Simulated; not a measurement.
# HgBi2O2: one candidate structure, part 2 of 2

Where does HgBi2O2 go from the start given, ThCr2Si2 type (I4/mmm, No. 139)?

DFT PBE, scalar-relativistic, plane waves, PAW. Earlier steps stand in the parts before.

### Step 4. Relaxing cell and atoms

The input, input.yaml:

```yaml
crystal:
  lattice:
    - [-2.4149090686, 2.4149090686, 5.0582403906]
    - [2.4149090686, -2.4149090686, 5.0582403906]
    - [2.4149090686, 2.4149090686, -5.0582403906]
  atoms:
    - { symbol: Hg, position: [0.0, 0.0, 0.0] }
    - { symbol: Bi, position: [0.25, 0.75, 0.5] }
    - { symbol: Bi, position: [0.75, 0.25, 0.5] }
    - { symbol: O, position: [0.7150957534, 0.7150957534, 0.0] }
    - { symbol: O, position: [0.2849042466, 0.2849042466, 0.0] }
basis:
  ecutwfc: 420
kpoints:
  mp_grid: { grid: [12, 12, 12] }
hamiltonian:
  xc: pbe
scf:
  occupations: { method: gaussian, width: 0.1 }
output:
  forces: true
  stress: true
  eigenvalues: true
  write_density: true
  write_potential: true
  elf: true
  volumetric_format: npy
relax:
  adjacent_minimum: "off"
  f_tol: 0.01
  max_steps: 80
  cell: { stress_tol: 0.05 }
```

Command:

```sh
dft run input.yaml --threads 1 --pin off --max-ram 2560MiB --backend cpu --events-out ev --progress --plain --runs-dir out
```

Log:

```text
Warning: RAYON_NUM_THREADS=1 ignored (pool sized by the plan → 1); use --threads N
Engine: dft, aarch64-unknown-linux-gnu
Pseudopotentials: kind: paw
Pseudopotential: Hg, paw, valence charge 20, recommended cutoff 420 eV (normal), Hg.paw
Pseudopotential: Bi, paw, valence charge 15, recommended cutoff 420 eV (normal), Bi.paw
Pseudopotential: O, paw, valence charge 6, recommended cutoff 420 eV (normal), O.paw
Functional definition: PBE
  parameter kappa = 0.804
  parameter beta = 0.06672455060314922
  exchange = pbe_x(kappa = kappa, mu = beta*pi^2/3)
  correlation = pbe_c(beta = beta)
Crystal: 5 atoms, lattice volume = 117.994 Å³
Basis set: ecut = 420 eV, 2309 PW (Γ), exchange–correlation on 90×90×90 points (8 copies of the dense FFT grid, shifted against one another)
Bands: 38, of which v1, the nominal top of the filled ones, is band 31 counted from 1 (30 counted from 0)
Symmetry: 16 space group operations
Space group: I4/mmm (ITA 139), of the structure as read, at distance tolerance 4.9e-5 Å
k-points: 163 of 1728
Non-local potential: Hg, projectors of the file, l = 0: 3, l = 1: 2, l = 2: 2, l = 3: 1
Non-local potential: Bi, projectors of the file, l = 0: 2, l = 1: 2, l = 2: 2, l = 3: 2
Non-local potential: O, projectors of the file, l = 0: 2, l = 1: 2, l = 2: 1
PAW form: soft (Blöchl's): semilocal exchange-correlation on the pseudo side does not see the compensation charge
PAW one-centre angular grid: Hg, 590 points (default); XC on 64 Gauss nodes
PAW one-centre angular grid: Bi, 590 points (default); XC on 64 Gauss nodes
PAW one-centre angular grid: O, 110 points (default); XC on 64 Gauss nodes
Initial density: superposition of atomic densities (neutral atoms: chi_scale 0, normalization atom), corrected by the library's trained network
Initial wavefunctions: pseudopotential atomic-orbital guess
Functional: x = pbe(κ = 0.804, μ = 0.2195149727645171), c = pbe(β = 0.06672455060314922)
SCF iter   1: F=—  HF=-39738.144252 eV  |F-HF|=—  |Δ(HF+E_count)|=         —  Δρ=3.38e-3  dr2=7.57e-3  ethr=1.77e-3  ⟨swp⟩=7.0  Hψ=24587  notcnv=0
preconditioner: auto → LDOS  [metal: Δε(μ)=0.007 eV  Ē_g=16.189 eV  σ=0.100 eV  W_gap=0.04  n_scr=30 (ndim 8)  ℏωp=25.1 eV  f_vac=0.101  D(μ)=1.77/eV (n_scr^D=10)  β→1.0]
SCF iter   2: F=—  HF=-39738.146735 eV  |F-HF|=—  |Δ(HF+E_count)|=   2.48e-3  Δρ=1.04e-3  dr2=1.26e-3  ethr=1.22e-5  ⟨swp⟩=2.1  Hψ=11004  notcnv=0  defer=15
SCF iter   3: F=—  HF=-39738.146652 eV  |F-HF|=—  |Δ(HF+E_count)|=   8.32e-5  Δρ=4.82e-4  dr2=2.40e-4  ethr=2.03e-6  ⟨swp⟩=2.4  Hψ=10583  notcnv=0  defer=15
SCF iter   4: F=—  HF=-39738.146625 eV  |F-HF|=—  |Δ(HF+E_count)|=   2.67e-5  Δρ=7.83e-5  dr2=7.04e-6  ethr=3.87e-7  ⟨swp⟩=2.0  Hψ=8509  notcnv=0  defer=15
SCF iter   5: F=—  HF=-39738.146699 eV  |F-HF|=—  |Δ(HF+E_count)|=   7.36e-5  Δρ=3.29e-5  dr2=1.45e-6  ethr=1.13e-8  ⟨swp⟩=2.0  Hψ=10127  notcnv=0  defer=15
SCF iter   6: F=-39738.146699 eV  HF=-39738.146699 eV  |F-HF|=1.49e-8  |Δ(HF+E_count)|=   1.03e-7  Δρ=6.54e-6  dr2=4.15e-8  ethr=1.61e-10  ⟨swp⟩=12.8  Hψ=53265  notcnv=0
SCF 1 converged in 6 iterations: F = -39738.146699 eV  dr2 = 4.15e-8
relax step   1: F+E_penalty+E_count = -39738.14669857 eV  Δ(F+E_penalty+E_count) = +0.000e0 eV  max|allowed force component| = 2.226e-2 eV/Å  Δτ_max = 0.0000 Å  P = +0.262 GPa  Ω = 117.994 Å³  (6 SCF iters, dr2 threshold 1.00e-7 eV, accepted)
Crystal: 5 atoms, lattice volume = 118.651 Å³
Basis set: ecut = 420 eV, 2341 PW (Γ), exchange–correlation on 90×90×90 points (8 copies of the dense FFT grid, shifted against one another)
Initial density: handed on by an earlier stage of this run
Initial wavefunctions: those handed on with the density
iter 1 solved again at ethr=5.92e-7 eV; its pass at ethr=3.10e-3 eV (dr2=3.67e-4 eV) is discarded
SCF iter   1: F=—  HF=-39738.145936 eV  |F-HF|=—  |Δ(HF+E_count)|=         —  Δρ=6.45e-4  dr2=2.50e-4  ethr=5.92e-7  ⟨swp⟩=2.3  Hψ=28276  notcnv=0
preconditioner: auto → LDOS  [metal: Δε(μ)=0.001 eV  Ē_g=16.155 eV  σ=0.100 eV  W_gap=0.00  n_scr=30 (ndim 8)  ℏωp=25.1 eV  f_vac=0.098  D(μ)=1.77/eV (n_scr^D=10)  β→1.0]
SCF iter   2: F=—  HF=-39738.145953 eV  |F-HF|=—  |Δ(HF+E_count)|=   1.71e-5  Δρ=4.09e-4  dr2=1.45e-4  ethr=4.04e-7  ⟨swp⟩=2.0  Hψ=8962  notcnv=0
SCF iter   3: F=—  HF=-39738.145922 eV  |F-HF|=—  |Δ(HF+E_count)|=   3.19e-5  Δρ=6.16e-5  dr2=4.20e-6  ethr=2.33e-7  ⟨swp⟩=2.0  Hψ=8926  notcnv=0
SCF iter   4: F=—  HF=-39738.145922 eV  |F-HF|=—  |Δ(HF+E_count)|=   1.68e-7  Δρ=1.85e-5  dr2=3.16e-7  ethr=6.78e-9  ⟨swp⟩=2.0  Hψ=8957  notcnv=0
SCF iter   5: F=-39738.145922 eV  HF=-39738.145922 eV  |F-HF|=7.10e-9  |Δ(HF+E_count)|=   4.52e-9  Δρ=3.03e-6  dr2=1.15e-8  ethr=4.20e-10  ⟨swp⟩=9.9  Hψ=44084  notcnv=0
SCF 2 converged in 5 iterations: F = -39738.145922 eV  dr2 = 1.15e-8
relax step   2: F+E_penalty+E_count = -39738.14592172 eV  Δ(F+E_penalty+E_count) = +7.768e-4 eV  max|allowed force component| = 1.014e-2 eV/Å  Δτ_max = 0.0053 Å  P = -0.205 GPa  Ω = 118.651 Å³  energy of the carried Pulay correction = -9.364e-4 eV  (5 SCF iters, dr2 threshold 2.60e-7 eV, accepted)
Crystal: 5 atoms, lattice volume = 118.361 Å³
iter 1 solved again at ethr=8.63e-8 eV; its pass at ethr=3.10e-3 eV (dr2=5.35e-5 eV) is discarded
SCF iter   1: F=—  HF=-39738.146590 eV  |F-HF|=—  |Δ(HF+E_count)|=         —  Δρ=1.77e-4  dr2=2.62e-5  ethr=8.63e-8  ⟨swp⟩=3.2  Hψ=30057  notcnv=0
preconditioner: auto → LDOS  [metal: Δε(μ)=0.003 eV  Ē_g=16.170 eV  σ=0.100 eV  W_gap=0.02  n_scr=30 (ndim 8)  ℏωp=25.1 eV  f_vac=0.098  D(μ)=1.76/eV (n_scr^D=10)  β→1.0]
SCF iter   2: F=—  HF=-39738.146587 eV  |F-HF|=—  |Δ(HF+E_count)|=   2.90e-6  Δρ=1.35e-4  dr2=1.63e-5  ethr=4.23e-8  ⟨swp⟩=2.0  Hψ=10234  notcnv=0
SCF iter   3: F=—  HF=-39738.146584 eV  |F-HF|=—  |Δ(HF+E_count)|=   3.10e-6  Δρ=2.11e-5  dr2=5.06e-7  ethr=2.62e-8  ⟨swp⟩=2.0  Hψ=8908  notcnv=0
SCF iter   4: F=-39738.146584 eV  HF=-39738.146584 eV  |F-HF|=5.30e-9  |Δ(HF+E_count)|=   2.43e-8  Δρ=3.73e-6  dr2=1.85e-8  ethr=3.26e-10  ⟨swp⟩=10.7  Hψ=45596  notcnv=0
SCF 3 converged in 4 iterations: F = -39738.146584 eV  dr2 = 1.85e-8
relax step   3: F+E_penalty+E_count = -39738.14658368 eV  Δ(F+E_penalty+E_count) = -6.620e-4 eV  max|allowed force component| = 2.312e-3 eV/Å  Δτ_max = 0.0003 Å  P = +0.004 GPa  Ω = 118.361 Å³  energy of the carried Pulay correction = -5.229e-4 eV  (4 SCF iters, dr2 threshold 2.02e-7 eV, accepted)
Initial wavefunctions: pseudopotential atomic-orbital guess (no wavefunctions were taken with the density)
iter 1 solved again at ethr=4.08e-8 eV; its pass at ethr=3.10e-3 eV (dr2=2.53e-5 eV) is discarded
SCF iter   1: F=—  HF=-39738.146659 eV  |F-HF|=—  |Δ(HF+E_count)|=         —  Δρ=1.02e-4  dr2=3.27e-7  ethr=4.08e-8  ⟨swp⟩=4.4  Hψ=44580  notcnv=0
SCF iter   2: F=—  HF=-39738.147110 eV  |F-HF|=—  |Δ(HF+E_count)|=   4.51e-4  Δρ=9.90e-6  dr2=9.46e-8  ethr=5.27e-10  ⟨swp⟩=2.9  Hψ=11564  notcnv=0
SCF iter   3: F=—  HF=-39738.147110 eV  |F-HF|=—  |Δ(HF+E_count)|=   5.40e-8  Δρ=4.38e-6  dr2=1.77e-8  ethr=1.53e-10  ⟨swp⟩=2.0  Hψ=8959  notcnv=0
SCF iter   4: F=—  HF=-39738.147110 eV  |F-HF|=—  |Δ(HF+E_count)|=   4.47e-8  Δρ=7.45e-7  dr2=4.80e-10  ethr=2.85e-11  ⟨swp⟩=2.0  Hψ=7495  notcnv=0
SCF iter   5: F=—  HF=-39738.147110 eV  |F-HF|=—  |Δ(HF+E_count)|=   2.11e-9  Δρ=2.96e-7  dr2=1.16e-10  ethr=1.00e-12  ⟨swp⟩=2.0  Hψ=10575  notcnv=0
SCF iter   6: F=-39738.147110 eV  HF=-39738.147110 eV  |F-HF|=1.46e-11  |Δ(HF+E_count)|=  2.04e-10  Δρ=4.03e-8  dr2=2.57e-12  ethr=1.00e-12  ⟨swp⟩=7.4  Hψ=30937  notcnv=0
SCF 4 converged in 6 iterations: F = -39738.147110 eV  dr2 = 2.57e-12
relax step   4: F+E_penalty+E_count = -39738.14710991 eV  Δ(F+E_penalty+E_count) = -5.262e-4 eV  max|allowed force component| = 2.295e-3 eV/Å  Δτ_max = 0.0000 Å  P = +0.011 GPa  Ω = 118.361 Å³  stress off target by 3.94e-2 GPa  SCF on the basis re-selected at this cell (its energy is not comparable with the rows above)  (6 SCF iters)
basis re-selected at this cell: Δ(F+E_penalty+E_count) = -5.262e-4 eV, ΔP = +0.007 GPa vs the last step (what re-selecting the basis moved, of the pressure what is left beyond the Pulay correction that the steps carried, after the strain that the cell walked since its last selection, with what the two solves' SCF thresholds leave and, on support functions, any second-order correction that the steps lacked; it is no measure of the basis error at this ecutwfc). This SCF's stress stands 3.94e-2 GPa from its target on what of the cell is left free (relax.cell.stress_tol is 5.00e-2 GPa) and its largest allowed force component is 2.29e-3 eV/Å (relax.f_tol is 1.00e-2 eV/Å): within both
SCF converged after 6 iterations
Free energy (F): -39738.147110 eV
Harris-Foulkes:  -39738.147110 eV  (|F-HF|=1.46e-11)
Internal energy: -39738.138295 eV  (E = F + TS)
E sigma→0 (E₀):  -39738.142702 eV
Entropy (-TS):   -0.008815 eV (-1.763 meV/atom)
Fermi energy:    9.229170 eV
--- Per-component energies (eV) ---
  E_band       = -731.133974
  E_kinetic    = 1552.224055
  E_local      = -7237.385949  (includes V_loc(G=0)·N_el)
  E_nonlocal   = 1293.708299
  E_hartree    = 2742.277575
  E_xc         = -670.748455
  E_vxc        = -738.644341  (∫ρ·V_xc dr)
  E_paw        = -31585.627903  (= ΣΔE_a)
  E_vpaw       = -1085.595782  (= ΣTr[D̂ρ^β])
  E_aug_tail   = 0.004588  (compensation charges beyond the density's cutoff)
  E_ewald      = -5832.590505
  E_smearing   = -0.008815  (= −TS)
  E_closure    = 0.000000  (closes the sum)
  Σ components = -39738.147110   (vs F -39738.147110, Δ=0.00e0)
--- Forces (eV/Å), atoms counted from 1 ---
  atom   1  Hg    -0.00000000     0.00000000     0.00000000
  atom   2  Bi    -0.00000000    -0.00000000     0.00000000
  atom   3  Bi     0.00000000    -0.00000000     0.00000000
  atom   4  O     -0.00000000    -0.00000000     0.00229479
  atom   5  O     -0.00000000    -0.00000000    -0.00229479
  max |Σ_I F_I| component: 1.21e-17 eV/Å
--- Stress (GPa, compression-positive) ---
       -0.003148      -0.000000       0.000000
       -0.000000      -0.003148       0.000000
        0.000000      -0.000000       0.039366
  P = ⅓ Tr σ = 0.0110 GPa (0.110 kbar)
--- Band table (eV; the first three rows and the last of 163) ---
  k-point 0: bands = ["-105.1005", "-53.5460", "-53.5440", "-53.5440", "-14.4338", "-14.3566", "-14.2643", "-14.1731", "-14.1731", "-14.1225", "-14.1225", "-14.1184", "-14.0859", "-14.0821", "-9.3767", "-8.1656", "-0.9021", "-0.2408", "2.3001", "2.3001", "2.9046", "2.9321", "3.0872", "3.5302", "3.5302", "4.8152", "4.9447", "4.9447", "6.1810", "6.8950", "9.7296", "9.9091", "12.1397", "12.1397", "12.9836", "12.9836", "15.6302", "15.6302"]
  k-point 1: bands = ["-105.1005", "-53.5460", "-53.5440", "-53.5440", "-14.4193", "-14.3485", "-14.2559", "-14.1738", "-14.1694", "-14.1266", "-14.1238", "-14.1221", "-14.0982", "-14.0834", "-9.3467", "-8.2123", "-1.0069", "-0.5428", "2.3929", "2.6010", "2.9137", "2.9323", "3.0824", "3.5200", "3.6932", "4.9412", "4.9789", "5.0048", "6.2126", "6.9297", "9.5355", "9.7089", "12.0728", "12.6245", "12.6697", "12.9956", "14.8169", "15.5062"]
  k-point 2: bands = ["-105.1005", "-53.5460", "-53.5440", "-53.5440", "-14.3790", "-14.3295", "-14.2301", "-14.1755", "-14.1595", "-14.1382", "-14.1378", "-14.1339", "-14.1209", "-14.0848", "-9.2613", "-8.3383", "-1.2879", "-1.1163", "2.6125", "2.9327", "2.9394", "2.9401", "3.0709", "3.5712", "4.3935", "5.0322", "5.1691", "5.2657", "6.3270", "7.0548", "8.8776", "9.6462", "11.8455", "11.9028", "13.0276", "13.5562", "13.7382", "15.2135"]
  k-point 162: bands = ["-105.1005", "-53.5460", "-53.5440", "-53.5440", "-14.4345", "-14.3565", "-14.2628", "-14.1729", "-14.1729", "-14.1226", "-14.1226", "-14.1184", "-14.0859", "-14.0840", "-9.3550", "-8.1744", "-0.7360", "-0.3538", "2.7451", "2.7451", "2.7909", "2.9227", "2.9227", "3.0875", "3.1051", "3.3830", "5.0006", "5.0006", "6.5275", "7.8638", "10.4187", "11.8317", "11.8317", "11.9160", "14.2955", "14.9397", "14.9397", "15.6848"]
--- Relaxed structure (3 steps of the walk, 3 accepted, 1 SCFs on fresh bases) ---
  F+E_penalty+E_count = -39738.14710991 eV   max|allowed force component| = 2.295e-3 eV/Å   (the final SCF, on the basis selected at the relaxed cell)
  cell:  # Å, volume = 118.3606 Å³
    - [-2.417497039316505, 2.417497039316505, 5.0630835391503375]
    - [2.417497039316505, -2.417497039316505, 5.0630835391503375]
    - [2.417497039316505, 2.417497039316505, -5.0630835391503375]
  atoms:
    - { symbol: Hg, position: [-4.286874836950496e-21, -4.2868748369504984e-21, -2.1807093112358227e-36] }
    - { symbol: Bi, position: [0.25, 0.75, 0.5] }
    - { symbol: Bi, position: [0.75, 0.25, 0.5] }
    - { symbol: O, position: [0.7146037127585796, 0.7146037127585796, 3.4399229184742813e-35] }
    - { symbol: O, position: [0.2853962872414204, 0.2853962872414204, 3.704279639460326e-36] }
```

Run time: 3.1 min. Hardware: 1 thread of Arm Neoverse V1, shared host; peak memory 0.8 GiB.

Step by step:

```csv
step,energy from step 1 (eV/cell),largest force component (eV/Å),pressure (GPa),volume (Å³)
1,0.0000,0.0223,0.26,117.99
2,0.0008,0.0101,-0.20,118.65
3,0.0001,0.0023,0.00,118.36
4,-0.0004,0.0023,0.01,118.36
```

Step 1 is the start. Step 4 repeats the geometry before it on a plane-wave basis chosen anew for that cell, so its energy need not be comparable with the rows above.

Lengths and angles in the start's conventional setting:

|  | before | after | change |
| --- | --- | --- | --- |
| a (Å) | 4.830 | 4.835 | +0.1 % |
| b (Å) | 4.830 | 4.835 | +0.1 % |
| c (Å) | 10.116 | 10.126 | +0.1 % |
| volume (Å³/atom) | 23.60 | 23.67 | +0.3 % |
| shortest distance (Å) | 2.441 | 2.444 | +0.1 % |
| space group (0.01 Å) | I4/mmm | I4/mmm | same |

The run keeps the 16 symmetry operations of the start, so it could not have lowered the symmetry.

Axes a, b and c in the maps are those of this run's conventional cell (a, b, c = 4.835, 4.835, 10.126 Å).

Density in a lattice plane of the grid's cell (edges 4.83 and 10.13 Å, at 0.000 of the third edge), which holds Hg and Bi and O.

Ten even steps from ' ' (0.01 e/Å³) to '@' (17.61 e/Å³):
```
==::                  ::
                        
                        
          ..::..        
::..      --==--      ..
==::      ..::..      ::
                        
                        
                        
                        
                        
                        
                        
==::      ..::..      ::
::..      --==--      ..
          ..::..        
                        
                        
==::                  ::
@@++..              ..++
```
Columns run along the first of these edges and rows up along the second, over one cell in 12 and 20 even steps from the bottom left corner. Atoms in the plane (fractional): Hg at (0.00, 0.00), Bi at (0.50, 0.25), Bi at (0.50, 0.75), O at (0.00, 0.71), O at (0.00, 0.29).

ELF in the same plane.

Ten even steps from ' ' (0.00) to '@' (0.85):
```
**++==--::..::..::--==++
==----::::==++==::::----
........==++++++==......
##**::::++--::==++::::**
%%@@**::++..++..++::**@@
++%%##::==--::--==::##%%
@@@@++..--++++++--..++@@
**++..  ::==++==::  ..++
          ..::..        
          ......        
          ..::..        
**++..  ::==++==::  ..++
@@@@++..--++++++--..++@@
++%%##::==--::--==::##%%
%%@@**::++..++..++::**@@
##**::::++==::--++::::**
........==++++++==......
==----::::==++==::::----
**++==--::..::..::--==++
@@**++--::......::--++**
```
Columns run along the first of these edges and rows up along the second, over one cell in 12 and 20 even steps from the bottom left corner. Atoms in the plane (fractional): Hg at (0.00, 0.00), Bi at (0.50, 0.25), Bi at (0.50, 0.75), O at (0.00, 0.71), O at (0.00, 0.29).

Both are smooth fields of the valence electrons: close to the nuclei they are not physical.

Maxima of ELF outside the ion cores: 0.86 beside O, off the lines to its neighbours, 0.6 Å from O; 0.86 in the shell around O, 0.6 Å from O; 0.51 beside Bi, off the lines to its neighbours, 1.4 Å from Bi.

### Step 5. Results

This closing draws on all 2 parts. Changes of volume or cell count from the first structure of part 1.

Formation energies count from the elements, computed with the same settings in runs not shown here.

| quantity | value |
| --- | --- |
| cell (conventional) | a = 4.835 Å, b = 4.835 Å, c = 10.126 Å, α = 90.00°, β = 90.00°, γ = 90.00° |
| space group | I4/mmm (No. 139) |
| volume | 23.67 Å³/atom |
| gap on the mesh | none (metal) |
| formation energy from the elements | -0.333 eV/atom |

The space group stayed I4/mmm, and from the first guess the volume went from 19.93 to 23.67 Å³/atom. With -0.33 eV/atom it lies under the elements, which doesn't yet make it stable against other compounds of them. The runs treat Bi, Hg without spin-orbit coupling.
